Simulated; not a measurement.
**TlSbO2 (I-III-VI2 or I-V-VI2 ordering on rocksalt lattice): optics runs under varied settings**

Aim: run 4 optics inputs for TlSbO2 (I-III-VI2 or I-V-VI2 ordering on rocksalt lattice) as typed, and read from each log whether it ends well.

Program: an electronic-structure code. Level of theory: plane waves, PAW; the settings change from run to run, as each input shows. These are calculated values, not measurements.

1 further run of the same task is left out (it didn't finish). Runs told in other sessions of the task aren't counted.

## 1. The structure to begin with

Symmetry: R-3m, No. 166, trigonal system. Conventional cell: a = 3.516 Å, b = 3.516 Å, c = 19.428 Å, α = 90.00°, β = 90.00°, γ = 120.00°. Tl (site symmetry -3m) is surrounded by 6 O at 2.89 Å. Around Sb (site symmetry -3m) lie 6 O at 2.35 Å. O (site symmetry 3m) is surrounded by 3 Sb at 2.35 Å and 3 Tl at 2.89 Å.

Coordinates:

```xyz
4
Lattice="1.7581 1.0151 6.4759 -1.7581 1.0151 6.4759 0.0000 -2.0301 6.4759" Properties=species:S:1:pos:R:3 pbc="T T T"
Tl    1.7581    1.0151    6.4759
Sb    0.0000    0.0000    9.7139
O     0.0000    0.0000    4.4125
O     0.0000    0.0000   15.0153
```

The cell was relaxed beforehand with r2SCAN; those runs aren't shown. No run includes spin-orbit coupling, which matters for Sb, Tl.

For scale, an earlier run with the standard settings (PBE, 6×6×6, gaussian width 0.1 eV, scissors 0 eV) gave tallest peak of ε₂: 31.5 at 0.15 eV.

## 2. Run 1

Input file input.yaml:

```yaml
crystal:
  lattice:
    - [1.7581217919, 1.0150520898, 6.4759405577]
    - [-1.7581217919, 1.0150520898, 6.4759405577]
    - [0.0, -2.0301041796, 6.4759405577]
  atoms:
    - { symbol: Tl, position: [1.0, 0.0, 0.0] }
    - { symbol: Sb, position: [0.5, 0.5, 0.5] }
    - { symbol: O, position: [0.2271237171, 0.2271237171, 0.2271237171] }
    - { symbol: O, position: [0.7728762829, 0.7728762829, 0.7728762829] }
kpoints:
  mp_grid: { grid: [6, 6, 6] }
hamiltonian:
  xc: lda
scf:
  occupations: { method: fermi_dirac, width: 0.02 }
output:
  optics:
    e_range: [2, 30]
    de: 40
    sigma: 0.05
    scissors: 0
    scheme: fermi_dirac
    drude_damping: 0.1
    bands: auto
```

Run with:

```bash
dft run input.yaml --threads 4 --pin off --max-ram 3686MiB --backend cpu --events-out ev --progress --plain --runs-dir out
```

The log of the run, shortened:

```text
Warning: RAYON_NUM_THREADS=4 ignored (pool sized by the plan → 4); use --threads N
[...]
Pseudopotentials: kind: paw
Pseudopotential: Tl, paw, valence charge 13, recommended cutoff 420 eV (normal), Tl.paw
Pseudopotential: Sb, paw, valence charge 15, recommended cutoff 420 eV (normal), Sb.paw
Pseudopotential: O, paw, valence charge 6, recommended cutoff 420 eV (normal), O.paw
Functional definition: SPW92
[...]
Crystal: 4 atoms, lattice volume = 69.341 Å³
Basis set: ecut = 420 eV, 1329 PW (Γ), FFT grids on a1−a3, a2−a3, a3
Bands: 24, of which v1, the nominal top of the filled ones, is band 20 counted from 1 (19 counted from 0)
Symmetry: 12 space group operations
Space group: R-3m (ITA 166), of the structure as read, at distance tolerance 4.1e-5 Å
k-points: 32 of 216
[...]
SCF iter   1: F=—  HF=-18590.973803 eV  |F-HF|=—  |Δ(HF+E_count)|=         —  Δρ=1.83e-2  dr2=2.48e-1  ethr=1.77e-3  ⟨swp⟩=6.8  Hψ=3848  notcnv=0
[...]
SCF iter  11: F=-18590.921018 eV  HF=-18590.921018 eV  |F-HF|=3.64e-12  |Δ(HF+E_count)|=  1.46e-11  Δρ=7.03e-8  dr2=5.32e-12  ethr=1.00e-12  ⟨swp⟩=3.1  Hψ=1876  notcnv=0
[...]
NSCF: frozen V_eff on 32 k-points
[...]
SCF converged after 11 iterations
Free energy (F): -18590.921018 eV
[...]
E sigma→0 (E₀):  -18590.920029 eV
Entropy (-TS):   -0.001977 eV (-0.494 meV/atom)
Fermi energy:    9.701730 eV
[...]
--- Band table (eV; the first three rows and the last of 32) ---
  k-point 0: bands = ["-19.4943", "-19.4600", "-19.4600", "-19.4457", "-19.4457", "-8.8644", "-7.6687", "-1.4217", "-1.3701", "-1.3701", "-1.0542", "-1.0542", "1.2309", "2.7572", "6.5165", "6.5515", "6.5515", "6.8371", "6.8371", "9.3600", "9.6166", "14.1111", "14.1111", "15.6988"]
[...]
```

Wall time 95 s (4 threads of Arm Neoverse V2, shared host); peak memory 0.93 GiB.

What is wrong: The run ended without an error, but left no usable result. The energy step is wider than the whole range. To mend it, take a step of about 0.05 eV.

## 3. Run 2

input.yaml, as its differences from that of step 2:

```diff
@@ -13,3 +13,3 @@
 hamiltonian:
-  xc: lda
+  xc: pbe
 scf:
@@ -18,3 +18,3 @@
   optics:
-    e_range: [2, 30]
+    e_range: [0.5, 20]
     de: 40
@@ -23,3 +23,3 @@
     scheme: fermi_dirac
-    drude_damping: 0.1
-    bands: auto
+    drude_damping: 0.02
+    bands: { spectra_wanted_up_to: 20 }
```

Run with:

```bash
dft run input.yaml --threads 4 --pin off --max-ram 3686MiB --backend cpu --events-out ev --progress --plain --runs-dir out
```

The log of the run, shortened:

```text
Warning: RAYON_NUM_THREADS=4 ignored (pool sized by the plan → 4); use --threads N
[...]
[... 4 set-up lines as earlier in the session ...]
Functional definition: PBE
[...]
Crystal: 4 atoms, lattice volume = 69.341 Å³
Basis set: ecut = 420 eV, 1329 PW (Γ), FFT grids on a1−a3, a2−a3, a3
Bands: 24, of which v1, the nominal top of the filled ones, is band 20 counted from 1 (19 counted from 0)
[... 2 set-up lines as earlier in the session ...]
k-points: 32 of 216
[...]
SCF iter   1: F=—  HF=-19061.572045 eV  |F-HF|=—  |Δ(HF+E_count)|=         —  Δρ=2.12e-3  dr2=3.62e-3  ethr=1.77e-3  ⟨swp⟩=6.8  Hψ=3849  notcnv=0
[...]
SCF iter  10: F=-19061.571779 eV  HF=-19061.571779 eV  |F-HF|=7.28e-12  |Δ(HF+E_count)|=  1.46e-11  Δρ=5.09e-8  dr2=1.44e-12  ethr=1.00e-12  ⟨swp⟩=3.1  Hψ=1860  notcnv=0
[...]
NSCF: frozen V_eff on 32 k-points
[...]
SCF converged after 10 iterations
Free energy (F): -19061.571779 eV
[...]
E sigma→0 (E₀):  -19061.570815 eV
Entropy (-TS):   -0.001929 eV (-0.482 meV/atom)
Fermi energy:    10.175699 eV
[...]
--- Band table (eV; the first three rows and the last of 32) ---
  k-point 0: bands = ["-19.2657", "-19.2298", "-19.2298", "-19.2102", "-19.2102", "-8.6927", "-7.5796", "-1.1305", "-1.0858", "-1.0858", "-0.7719", "-0.7719", "1.6955", "3.1846", "6.9599", "6.9755", "6.9755", "7.2467", "7.2467", "9.8005", "10.0710", "14.6575", "14.6575", "16.2233"]
[...]
```

Wall time 51 s (4 threads of Arm Neoverse V2, shared host); peak memory 0.89 GiB.

Diagnosis: The run ended without an error, but left no usable result. The energy step is wider than the whole range. Fix: take a step of about 0.05 eV.

## 4. Run 3

input.yaml, as its differences from that of step 3:

```diff
@@ -13,3 +13,3 @@
 hamiltonian:
-  xc: pbe
+  xc: lda
 scf:
@@ -18,8 +18,8 @@
   optics:
-    e_range: [0.5, 20]
-    de: 40
-    sigma: 0.05
+    e_range: [0, 15]
+    de: 0.05
+    sigma: 0.25
     scissors: 0
-    scheme: fermi_dirac
-    drude_damping: 0.02
-    bands: { spectra_wanted_up_to: 20 }
+    scheme: gaussian
+    drude_damping: 0.05
+    bands: auto
```

Run with:

```bash
dft run input.yaml --threads 4 --pin off --max-ram 3686MiB --backend cpu --events-out ev --progress --plain --runs-dir out
```

The log of the run:

```text
Warning: RAYON_NUM_THREADS=4 ignored (pool sized by the plan → 4); use --threads N
basis.fft_grid_basis auto: the FFT boxes are laid along the combinations [[1, 0, -1], [0, 1, -1], [0, 0, 1]] of the cell's own vectors, 3.516, 3.516 and 6.787 Å long. The dense box has 24×24×48 points. Along the cell's own vectors, as sized, it would have 48×48×48, 4.00 times as many. Of the 12 symmetry operations that the crystal satisfies within crystal.symmetry.tolerance (time reversal apart; of a slab, those that keep its plane) the dense box along the cell's own vectors carries 12, and the one as laid loses 8 of those. basis.fft_grid_basis: typed keeps the cell's own vectors: state it where this run's energies or levels are differenced outside the engine with another run's, or held beside a run that keeps those vectors.
Engine: dft, aarch64-unknown-linux-gnu
[... 5 set-up lines as earlier in the session ...]
  exchange = slater_x
  correlation = pw_c
Crystal: 4 atoms, lattice volume = 69.341 Å³
Basis set: ecut = 420 eV, 1329 PW (Γ), FFT grids on a1−a3, a2−a3, a3
Bands: 24, of which v1, the nominal top of the filled ones, is band 20 counted from 1 (19 counted from 0)
[... 2 set-up lines as earlier in the session ...]
k-points: 32 of 216
Non-local potential: Tl, projectors of the file, l = 0: 2, l = 1: 2, l = 2: 2, l = 3: 1
Non-local potential: Sb, projectors of the file, l = 0: 2, l = 1: 2, l = 2: 2, l = 3: 2
Non-local potential: O, projectors of the file, l = 0: 2, l = 1: 2, l = 2: 1
PAW form: soft (Blöchl's): semilocal exchange-correlation on the pseudo side does not see the compensation charge
PAW frozen core: Tl, regenerated for the run's functional, and the local potential with it (the file was generated under x = pbe(κ = 0.804, μ = 0.2195149727645171), c = pbe(β = 0.06672455060314922))
PAW frozen core: Sb, regenerated for the run's functional, and the local potential with it (the file was generated under x = pbe(κ = 0.804, μ = 0.2195149727645171), c = pbe(β = 0.06672455060314922))
PAW frozen core: O, regenerated for the run's functional, and the local potential with it (the file was generated under x = pbe(κ = 0.804, μ = 0.2195149727645171), c = pbe(β = 0.06672455060314922))
PAW one-centre angular grid: Tl, 590 points (default); XC on 64 Gauss nodes
PAW one-centre angular grid: Sb, 590 points (default); XC on 64 Gauss nodes
PAW one-centre angular grid: O, 110 points (default); XC on 64 Gauss nodes
Initial density: superposition of atomic densities (neutral atoms: chi_scale 0, normalization atom), corrected by the library's trained network
Initial wavefunctions: pseudopotential atomic-orbital guess
Functional: x = slater, c = lda
SCF iter   1: F=—  HF=-18590.973803 eV  |F-HF|=—  |Δ(HF+E_count)|=         —  Δρ=1.83e-2  dr2=2.48e-1  ethr=1.77e-3  ⟨swp⟩=6.8  Hψ=3848  notcnv=0
preconditioner: auto → Kerker (q_TF=auto, 2.489 Å⁻¹)  [metal: Δε(μ)=0.030 eV  Ē_g=11.542 eV  σ=0.020 eV  W_gap=0.34  n_scr=22 (ndim 8)  ℏωp=24.4 eV  f_vac=0.000  D(μ)=1.98/eV (n_scr^D=16)]
SCF iter   2: F=—  HF=-18590.929804 eV  |F-HF|=—  |Δ(HF+E_count)|=   4.40e-2  Δρ=7.01e-3  dr2=4.30e-2  ethr=6.21e-4  ⟨swp⟩=2.0  Hψ=1146  notcnv=0
SCF iter   3: F=—  HF=-18590.921557 eV  |F-HF|=—  |Δ(HF+E_count)|=   8.25e-3  Δρ=1.39e-3  dr2=1.95e-3  ethr=1.07e-4  ⟨swp⟩=2.1  Hψ=1083  notcnv=0
SCF iter   4: F=—  HF=-18590.921138 eV  |F-HF|=—  |Δ(HF+E_count)|=   4.19e-4  Δρ=4.10e-4  dr2=4.71e-4  ethr=4.87e-6  ⟨swp⟩=2.3  Hψ=1320  notcnv=0
SCF iter   5: F=—  HF=-18590.921048 eV  |F-HF|=—  |Δ(HF+E_count)|=   9.03e-5  Δρ=1.75e-4  dr2=1.08e-4  ethr=1.18e-6  ⟨swp⟩=1.6  Hψ=1109  notcnv=0
SCF iter   6: F=—  HF=-18590.921021 eV  |F-HF|=—  |Δ(HF+E_count)|=   2.62e-5  Δρ=6.83e-5  dr2=7.67e-6  ethr=2.70e-7  ⟨swp⟩=1.9  Hψ=861  notcnv=0
SCF iter   7: F=—  HF=-18590.921020 eV  |F-HF|=—  |Δ(HF+E_count)|=   1.25e-6  Δρ=2.14e-5  dr2=2.77e-7  ethr=1.92e-8  ⟨swp⟩=2.0  Hψ=1003  notcnv=0
SCF iter   8: F=—  HF=-18590.921018 eV  |F-HF|=—  |Δ(HF+E_count)|=   2.24e-6  Δρ=4.52e-6  dr2=1.99e-8  ethr=6.93e-10  ⟨swp⟩=2.9  Hψ=1400  notcnv=0
SCF iter   9: F=—  HF=-18590.921018 eV  |F-HF|=—  |Δ(HF+E_count)|=   2.58e-9  Δρ=1.69e-6  dr2=1.40e-9  ethr=4.97e-11  ⟨swp⟩=2.4  Hψ=1380  notcnv=0
SCF iter  10: F=—  HF=-18590.921018 eV  |F-HF|=—  |Δ(HF+E_count)|=  4.22e-10  Δρ=2.62e-7  dr2=5.79e-11  ethr=3.51e-12  ⟨swp⟩=2.0  Hψ=1221  notcnv=0
SCF iter  11: F=-18590.921018 eV  HF=-18590.921018 eV  |F-HF|=3.64e-12  |Δ(HF+E_count)|=  1.46e-11  Δρ=7.03e-8  dr2=5.32e-12  ethr=1.00e-12  ⟨swp⟩=3.1  Hψ=1876  notcnv=0
SCF 1 converged in 11 iterations: F = -18590.921018 eV  dr2 = 5.32e-12
NSCF: frozen V_eff on 32 k-points
Optics k sum: 0 of 32 k-points
[...]
output.optics: what the bands over the 89 summed would add to eps1, eps2 and the energy-loss function is held between a lower and an upper bound (5 Lanczos steps). eps1, eps2 and their loss function (loss_summed_bands) are given on every row as the summed bands alone make them. Along an axis, on a row where the two bounds hold the loss function to about 1 % of the greater of itself and 0.5 % of |1/eps|, its cell (loss_completed) is given, with the completed eps1 and eps2 that it is formed of (a cell that is left empty reads nan in the table and null in the record). The two bounds hold it so along every axis on all 300 rows up to 15.000 eV. The run works to bound the rows up to 36.664 eV and no higher ones: a peak of the loss function over that energy may be left empty with no warning. To have the run work for it, set output.optics.bands.spectra_wanted_up_to to a higher energy. perfect_screening_sum, loss_f_sum_n_eff and, beside carriers, perfect_screening_limit are those of loss_summed_bands: over the bounded function the two sums would run over rows that are not all bounded, and lack what the bands left out lay past the top of the energy grid. Bounded is said of the bands left out alone, which are those that the basis at basis.ecutwfc holds: it says nothing of that cutoff, of the k-point mesh, of what the sum inside its cells errs by (eps2_relative_error), of the factors of all_electron_strengths, nor of how far the SCF is converged. The bands left out are taken at the k-points, and what their mean over the points' cells stands off that by is in neither bound: the run's estimate of it, which the test of a row counts in, is 0.01 % of |eps| at the most among the values given; where the mean stood off by over 0.5 % the points' spread read 0.1 to 3 times that
SCF converged after 11 iterations
Free energy (F): -18590.921018 eV
Harris-Foulkes:  -18590.921018 eV  (|F-HF|=3.64e-12)
Internal energy: -18590.919041 eV  (E = F + TS)
E sigma→0 (E₀):  -18590.920029 eV
Entropy (-TS):   -0.001977 eV (-0.494 meV/atom)
Fermi energy:    9.701730 eV
--- Per-component energies (eV) ---
  E_band       = -149.828839
  E_kinetic    = 883.993650
  E_local      = -3043.443368  (includes V_loc(G=0)·N_el)
  E_nonlocal   = 786.514381
  E_hartree    = 1242.233473
  E_xc         = -511.704092
  E_vxc        = -426.456961  (∫ρ·V_xc dr)
  E_paw        = -14583.318388  (= ΣΔE_a)
  E_vpaw       = -834.908254  (= ΣTr[D̂ρ^β])
  E_aug_tail   = 0.004781  (compensation charges beyond the density's cutoff)
  E_ewald      = -3365.810583
  E_core_change = 0.611106  (= ΣΔE_core)
  E_smearing   = -0.001977  (= −TS)
  E_closure    = 0.000000  (closes the sum)
  Σ components = -18590.921018   (vs F -18590.921018, Δ=0.00e0)
--- Band table (eV; the first three rows and the last of 32) ---
  k-point 0: bands = ["-19.4943", "-19.4600", "-19.4600", "-19.4457", "-19.4457", "-8.8644", "-7.6687", "-1.4217", "-1.3701", "-1.3701", "-1.0542", "-1.0542", "1.2309", "2.7572", "6.5165", "6.5515", "6.5515", "6.8371", "6.8371", "9.3600", "9.6166", "14.1111", "14.1111", "15.6988"]
  k-point 1: bands = ["-19.4884", "-19.4617", "-19.4560", "-19.4514", "-19.4438", "-8.6693", "-7.5918", "-1.4286", "-1.3048", "-1.2727", "-1.1091", "-1.0714", "1.2824", "2.5818", "5.3468", "6.0919", "6.9038", "6.9535", "7.1068", "9.2170", "10.5570", "13.7753", "14.4819", "15.4389"]
  k-point 2: bands = ["-19.4910", "-19.4730", "-19.4541", "-19.4523", "-19.4215", "-8.1990", "-7.4703", "-1.5227", "-1.2416", "-1.1193", "-1.1084", "-1.0670", "0.7248", "3.3937", "4.1495", "5.5027", "6.6823", "6.9168", "7.5608", "9.0751", "11.4987", "12.1042", "13.9883", "15.0535"]
  k-point 31: bands = ["-19.4943", "-19.4600", "-19.4600", "-19.4458", "-19.4458", "-8.8257", "-7.7267", "-1.4172", "-1.3705", "-1.3705", "-1.0540", "-1.0540", "1.6434", "2.1891", "6.5972", "6.5972", "6.7785", "6.7785", "7.2090", "8.2410", "10.7670", "14.0136", "14.2936", "14.2936"]
```

Wall time 86 s (4 threads of Arm Neoverse V2, shared host); peak memory 0.87 GiB.

From the head of optics.tsv:

```
# eps2_relative_error = 0.0006
# drude_weight_relative_error = 0.0550
# drude_damping_ev = 5e-2
# drude_plasma_energy_squared_ev2(xx yy zz xy xz yz) = 2.346588 2.346588 1.980870 -0.000000 -0.000000 0.000000
# drude_plasma_energy_ev(xx yy zz) = 1.531858 1.531858 1.407434
# f_sum_n_eff(xx yy zz) = 40.299923 40.299923 40.212157 of n_electrons = 40.000000
# n_bands = 89
# n_bands_set_by = photon_energy
# valid_up_to_ev = 46.320345
```

The dielectric function from optics.tsv (yy equals xx), one row in 19 (narrow peaks fall between the rows):

```csv
E (eV),ε₂ xx,ε₂ zz,ε₁ xx,ε₁ zz
0.05,477.45,399.94,-415.60,-357.59
1.00,11.81,12.89,2.95,7.27
1.95,4.23,9.03,6.14,2.83
2.90,7.20,6.12,11.64,8.14
3.85,10.72,8.05,7.48,3.47
4.80,11.45,8.20,1.07,1.99
5.75,9.97,5.45,-3.36,1.27
6.70,4.31,5.80,-0.77,0.50
7.65,5.21,4.34,-1.72,0.37
8.60,2.88,3.03,-1.86,-1.23
9.55,1.73,2.55,-1.01,-0.23
10.50,1.46,2.23,-0.26,-0.35
11.45,1.52,1.53,0.40,-0.33
12.40,2.02,1.53,-0.33,0.21
13.35,1.24,1.49,-0.07,0.00
14.30,1.08,1.10,0.24,0.05
```

(Part 1 of 2 ends here.)
